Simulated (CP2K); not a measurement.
**CH2BF2NSi (SMILES F[Si]1(F)BN=C1): PM6**

Aim: the vertical ionisation energy of CH2BF2NSi at PM6, from 2 runs. 

The results are computed with CP2K 2026.2.

4 further runs of the same task are left out: 1 that didn't finish, 3 set aside as unsound or not needed.

## (1) Starting point

CH2BF2NSi has 8 atoms, charge 0, and is taken as a singlet. As SMILES, `F[Si]1(F)BN=C1`. The coordinates come from a GFN2-xTB relaxation.

Bond lengths: F1–Si2 1.613 Å, Si2–F3 1.607 Å, Si2–B4 1.943 Å, B4–N5 1.446 Å, Si2–C6 1.920 Å, N5–C6 1.293 Å, B4–H7 1.164 Å, C6–H8 1.087 Å. Some angles: F1–Si2–F3 98.6°, F1–Si2–B4 133.5°, F1–Si2–C6 116.8°, F3–Si2–B4 126.3°, F3–Si2–C6 109.5°, B4–Si2–C6 62.9°, Si2–B4–N5 95.2°, B4–N5–C6 94.7°, Si2–C6–N5 101.8°, Si2–B4–H7 138.1°.

## (2) Energy and gradient at PM6

run.inp reads:

```
&FORCE_EVAL
  METHOD QS
  &DFT
    CHARGE 0
    MULTIPLICITY 1
    &QS
      METHOD PM6
      EPS_DEFAULT 1.0E-10
      &SE
        &COULOMB
          CUTOFF [angstrom] 50
          RC_RANGE [angstrom] 0
        &END COULOMB
        &EXCHANGE
          CUTOFF [angstrom] 50
          RC_RANGE [angstrom] 0
        &END EXCHANGE
      &END SE
    &END QS
    &POISSON
      PERIODIC NONE
      POISSON_SOLVER ANALYTIC
    &END POISSON
    &SCF
      SCF_GUESS ATOMIC
      EPS_SCF 1.0E-06
      MAX_SCF 150
      &DIAGONALIZATION
        ALGORITHM STANDARD
      &END DIAGONALIZATION
      &MIXING
        METHOD DIRECT_P_MIXING
        ALPHA 0.4
      &END MIXING
    &END SCF
    &PRINT
      &MOMENTS
        PERIODIC F
        REFERENCE COM
        MAX_MOMENT 1
      &END MOMENTS
      &MO ON
        ENERGIES T
        OCCUPATION_NUMBERS T
        NDIGITS 6
        &EACH
          QS_SCF 0
        &END EACH
        ADD_LAST NUMERIC
      &END MO
      &HIRSHFELD OFF
      &END HIRSHFELD
    &END PRINT
  &END DFT
  &SUBSYS
    &CELL
      ABC [angstrom] 11.8 11.7 11.7
      PERIODIC NONE
    &END CELL
    &COORD
      F      6.102780     5.547630     7.696400
      Si     6.195130     5.297980     6.105550
      F      7.794880     5.301370     5.954110
      B      4.913580     4.716680     4.765590
      N      4.955800     5.944690     4.003600
      C      5.441940     6.651810     4.971020
      H      4.005120     3.991930     4.692620
      H      5.192850     7.708070     5.032630
    &END COORD
  &END SUBSYS
  &PRINT
    &FORCES ON
    &END FORCES
  &END PRINT
&END FORCE_EVAL

&GLOBAL
  PROJECT run
  RUN_TYPE ENERGY_FORCE
  PRINT_LEVEL MEDIUM
&END GLOBAL
```

Run with:

```sh
$ OMP_NUM_THREADS=1 cp2k.psmp -i run.inp > run.out 2>&1
```

Standard output:

```text
CP2K| version string:                                       CP2K version 2026.2
[...]
 GLOBAL| Method name                                                        CP2K
[...]
 GLOBAL| Run type                                                   ENERGY_FORCE
[...]
                             - Atoms:                                          8
[...]
                             - Spherical basis functions:                     31
[...]
 Number of electrons:                                                         32
[...]
     1 P_Mix/Diag. 0.40E+00    0.0     0.81235121       -45.2937396498 -4.53E+01
[...]
    19 DIIS/Diag.  0.11E-06    0.0     0.00000041       -51.4515513539 -6.93E-12
  *** SCF run converged in    19 steps ***
  Core-core repulsion energy [eV]:                           2177.69801588482187
  Core Hamiltonian energy [eV]:                             -2323.69673307988160
  Two-electron integral energy [eV]:                        -2508.13839342486335
  Electronic energy [eV]:                                   -3577.76592979231282
  Total energy [eV]:                                        -1400.06791390749117
  Atomic reference energy [eV]:                              1395.97944643082610
  Heat of formation [kcal/mol]:                               -94.28230727476890
[...]
 SE_DIPOLE| Moment [Debye]          1.30575657       0.00145829      -0.33142247
 SE_DIPOLE| Derivative [a.u.]       0.00000000       0.00000000       0.00000000
 ENERGY| Total FORCE_EVAL ( QS ) energy [hartree]            -51.451551353944751
 FORCES| Atomic forces [hartree/bohr]
 FORCES|   Atom     x               y               z               |f|
 FORCES|      1 -9.79274065E-03 -8.56757182E-03 -1.44056501E-02   1.94119502E-02
 FORCES|      2  2.79736399E-02  3.71642849E-02  2.25305317E-02   5.16849442E-02
 FORCES|      3 -9.65622221E-03 -6.55281461E-03 -6.89922351E-03   1.35565959E-02
 FORCES|      4 -1.25055359E-02 -4.22935963E-02 -9.33138746E-03   4.50800566E-02
 FORCES|      5 -4.96652201E-03 -6.51627586E-03 -1.95858529E-02   2.12304928E-02
 FORCES|      6  6.92822451E-03  2.87378787E-02  2.55643417E-02   3.90819848E-02
 FORCES|      7 -8.36776739E-03 -1.17913621E-02 -6.39771302E-04   1.44729077E-02
 FORCES|      8  1.03869237E-02  9.81945708E-03  2.76701182E-03   1.45590617E-02
 FORCES| Sum    -3.19189120E-16  7.42461648E-16 -4.47558657E-16
 FORCES| Total atomic force                                       9.23818025E-16
[...]
```

Wall time 1.8 s (1 thread of Intel Xeon Platinum 8488C (Sapphire Rapids), shared host); peak memory 0.19 GiB.

## (3) The doublet cation

job.inp reads:

```
&FORCE_EVAL
 METHOD Quickstep
 &DFT
  CHARGE 1
  MULTIPLICITY 2
  LSD T
  ! Quickstep
  &QS
   METHOD PM6
   EPS_DEFAULT 1.0E-10
   &SE
    &COULOMB
     CUTOFF [angstrom] 50
     RC_RANGE [angstrom] 0
    &END COULOMB
    &EXCHANGE
     CUTOFF [angstrom] 50
     RC_RANGE [angstrom] 0
    &END EXCHANGE
   &END SE
  &END QS
  &POISSON
   PERIODIC NONE
   POISSON_SOLVER ANALYTIC
  &END POISSON
  &SCF
   SCF_GUESS ATOMIC
   EPS_SCF 1.0E-06
   MAX_SCF 150
   &DIAGONALIZATION
    ALGORITHM STANDARD
   &END DIAGONALIZATION
   &MIXING
    METHOD DIRECT_P_MIXING
    ALPHA 0.4
   &END MIXING
  &END SCF
  ! extra output
  &PRINT
   &MOMENTS
    PERIODIC F
    REFERENCE COM
    MAX_MOMENT 1
   &END MOMENTS
   &MO ON
    ENERGIES T
    OCCUPATION_NUMBERS T
    NDIGITS 6
    &EACH
     QS_SCF 0
    &END EACH
    ADD_LAST NUMERIC
   &END MO
   &HIRSHFELD OFF
   &END HIRSHFELD
  &END PRINT
 &END DFT
 ! atoms, cell and kinds
 &SUBSYS
  ! vacuum box
  &CELL
   ABC [angstrom] 11.8 11.7 11.7
   PERIODIC NONE
  &END CELL
  &COORD
   F      6.102780     5.547630     7.696400
   Si     6.195130     5.297980     6.105550
   F      7.794880     5.301370     5.954110
   B      4.913580     4.716680     4.765590
   N      4.955800     5.944690     4.003600
   C      5.441940     6.651810     4.971020
   H      4.005120     3.991930     4.692620
   H      5.192850     7.708070     5.032630
  &END COORD
 &END SUBSYS
 ! extra output
 &PRINT
  &FORCES ON
  &END FORCES
 &END PRINT
&END FORCE_EVAL

&GLOBAL
 PROJECT job
 RUN_TYPE ENERGY_FORCE
 PRINT_LEVEL MEDIUM
&END GLOBAL
```

Run with:

```sh
$ OMP_NUM_THREADS=1 cp2k.psmp -i job.inp -o job.out
```

Standard output:

```text
CP2K| version string:                                       CP2K version 2026.2
[...]
 GLOBAL| Method name                                                        CP2K
[...]
 GLOBAL| Run type                                                   ENERGY_FORCE
[...]
                             - Atoms:                                          8
[...]
                             - Spherical basis functions:                     31
[...]
 Number of electrons:                                                         16
[...]
     1 P_Mix/Diag. 0.40E+00    0.1     0.39827696       -44.8373952895 -4.48E+01
[...]
    36 DIIS/Diag.  0.27E-06    0.0     0.00000081       -51.0977564972 -6.66E-12
  *** SCF run converged in    36 steps ***
  Core-core repulsion energy [eV]:                           2177.69801588482187
  Core Hamiltonian energy [eV]:                             -2295.46735686119428
  Two-electron integral energy [eV]:                        -2545.34265055588321
  Electronic energy [eV]:                                   -3568.13868213913565
  Total energy [eV]:                                        -1390.44066625431424
  Atomic reference energy [eV]:                              1395.97944643082610
  Heat of formation [kcal/mol]:                               127.72731531063957
[...]
 SE_DIPOLE| Moment [Debye]          3.89559420       0.40826145       2.19281123
 SE_DIPOLE| Derivative [a.u.]       0.00000000       0.00000000       0.00000000
 ENERGY| Total FORCE_EVAL ( QS ) energy [hartree]            -51.097756497208309
 FORCES| Atomic forces [hartree/bohr]
 FORCES|   Atom     x               y               z               |f|
 FORCES|      1 -1.19470885E-02 -7.74951335E-03 -2.76183043E-02   3.10734390E-02
 FORCES|      2  6.80629796E-02  8.28424165E-03  8.35712402E-02   1.08098798E-01
 FORCES|      3 -2.30962853E-02 -4.59735533E-03 -1.04707926E-02   2.57723023E-02
 FORCES|      4 -1.23570130E-02 -3.48548417E-02 -2.83054060E-03   3.70886467E-02
 FORCES|      5  5.57698819E-03  4.26502066E-02 -1.35059460E-02   4.50838496E-02
 FORCES|      6 -3.52781165E-02 -5.80765798E-03 -4.44601928E-02   5.70524595E-02
 FORCES|      7 -7.37307485E-03 -1.82578216E-02  1.80415566E-03   1.97728414E-02
 FORCES|      8  1.64116103E-02  2.03327416E-02  1.35103804E-02   2.94158412E-02
 FORCES| Sum     4.16333634E-17 -4.02455846E-16 -8.25728375E-16
 FORCES| Total atomic force                                       9.19527810E-16
[...]
```

Wall time 1.8 s (1 thread of Intel Xeon Platinum 8488C (Sapphire Rapids), shared host); peak memory 0.18 GiB.

## (4) Outcome

At PM6:

```
                                                    quantity           value
                             singlet CH2BF2NSi: total energy    -51.45155 Eh
                            singlet CH2BF2NSi: dipole moment          1.35 D
                              singlet CH2BF2NSi: HOMO energy        -9.56 eV
singlet CH2BF2NSi: heat of formation at this unrelaxed shape  -94.3 kcal/mol
                 singlet CH2BF2NSi: largest force on an atom      2.658 eV/Å
                                doublet cation: total energy    -51.09776 Eh
          doublet cation: HOMO energy (highest over α and β)       -14.69 eV
   doublet cation: heat of formation at this unrelaxed shape  127.7 kcal/mol
                    doublet cation: largest force on an atom      5.559 eV/Å
          vertical ionisation energy (to the doublet cation)        9.627 eV
```

What this shows: Removing an electron at fixed nuclei costs 9.63 eV (222 kcal/mol). The largest force (singlet CH2BF2NSi) is 2.66 eV/Å: the shape isn't a stationary point for this species at this level.
